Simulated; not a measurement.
# GeBr2: from a guess to a relaxed structure

The task: take a trial cell of GeBr2 to zero force and stress.

Method: DFT PBE, scalar-relativistic, plane waves, PAW.

## 1. The structure to begin with

The structure is hexagonal, space group P-62m (No. 189). Conventional cell: a = 5.223 Å, b = 5.223 Å, c = 7.999 Å, α = 90.00°, β = 90.00°, γ = 120.00°. Around Ge (site symmetry 3m) lie 3 Br at 1.83 Å. Br (site symmetry m2m) is surrounded by 2 Ge at 1.83 Å. Br (site symmetry -62m) is surrounded by 2 Ge at 2.82 Å.

Structure file:

```xyz
6
Lattice="5.2230 0.0000 0.0000 -2.6115 4.5233 0.0000 0.0000 0.0000 7.9991" Properties=species:S:1:pos:R:3 pbc="T T T"
Ge    0.0000    0.0000    6.8229
Ge    0.0000    0.0000    1.1762
Br    3.8212    0.0000    0.0000
Br   -1.9106    3.3093    0.0000
Br    0.7009    1.2140    0.0000
Br    0.0000    0.0000    3.9996
```

A structure generator made this guess: random cell by space group and Wyckoff sites (P-62m, No. 189). Lengths come from tabulated atomic sizes and are only a guess.

## 2. The guess as it stands, on a coarse mesh

input.yaml reads:

```yaml
crystal:
  lattice:
    - [5.22304649, 0.0, 0.0]
    - [-2.61152325, 4.52329095, 0.0]
    - [0.0, 0.0, 7.99911693]
  atoms:
    - { symbol: Ge, position: [0.0, 0.0, 0.85295465] }
    - { symbol: Ge, position: [0.0, 0.0, 0.14704535] }
    - { symbol: Br, position: [0.73160569, 0.0, 0.0] }
    - { symbol: Br, position: [0.0, 0.73160569, 0.0] }
    - { symbol: Br, position: [0.26839431, 0.26839431, 0.0] }
    - { symbol: Br, position: [0.0, 0.0, 0.5] }
basis:
  ecutwfc: 420
kpoints:
  mp_grid: { grid: [6, 6, 2] }
hamiltonian:
  xc: pbe
scf:
  occupations: { method: gaussian, width: 0.1 }
  lower_state_search: "off"
output:
  forces: true
  stress: true
  eigenvalues: true
```

Launch:

```console
> dft run input.yaml --threads 1 --pin off --max-ram 2560MiB --backend cpu --events-out ev --progress --plain --runs-dir out
```

The program printed, cut to the lines that bear on the results:

```text
Warning: RAYON_NUM_THREADS=1 ignored (pool sized by the plan → 1); use --threads N
[...]
Pseudopotentials: kind: paw
Pseudopotential: Ge, paw, valence charge 14, recommended cutoff 420 eV (normal), Ge.paw
Pseudopotential: Br, paw, valence charge 7, recommended cutoff 420 eV (normal), Br.paw
Functional definition: PBE
[...]
Crystal: 6 atoms, lattice volume = 188.982 Å³
Basis set: ecut = 420 eV, 3705 PW (Γ), exchange–correlation on 72×72×108 points (8 copies of the dense FFT grid, shifted against one another)
Bands: 34, of which v1, the nominal top of the filled ones, is band 28 counted from 1 (27 counted from 0)
Symmetry: 12 space group operations
Space group: P-62m (ITA 189), of the structure as read, at distance tolerance 5.7e-5 Å
[...]
SCF converged after 9 iterations
Free energy (F): -19688.884740 eV
[...]
E sigma→0 (E₀):  -19688.877858 eV
Entropy (-TS):   -0.013764 eV (-2.294 meV/atom)
Fermi energy:    5.969676 eV
[...]
--- Forces (eV/Å), atoms counted from 1 ---
  atom   1  Ge     0.00000000    -0.00000000   -41.10569054
  atom   2  Ge    -0.00000000    -0.00000000    41.10569054
  atom   3  Br   -40.12974148    -0.00000002     0.00000000
  atom   4  Br    20.06487076   -34.75337556    -0.00000000
  atom   5  Br    20.06487072    34.75337558    -0.00000000
  atom   6  Br     0.00000000    -0.00000000     0.00000000
[...]
--- Stress (GPa, compression-positive) ---
       75.156589      -0.000000      -0.000000
       -0.000000      75.156589       0.000000
       -0.000000       0.000000      84.976880
  P = ⅓ Tr σ = 78.4300 GPa (784.300 kbar)
--- Band table (eV; the first three rows and the last of 14) ---
[...]
```

It took 11 s on 1 thread of Intel Xeon at 2.70GHz, shared host; peak memory 0.41 GiB.

Read-out: pressure 78.4 GPa, largest force 41.11 eV/Å, gap on this mesh none (metal). A cheap, loose relaxation comes first.

[end of part 1 of 4]
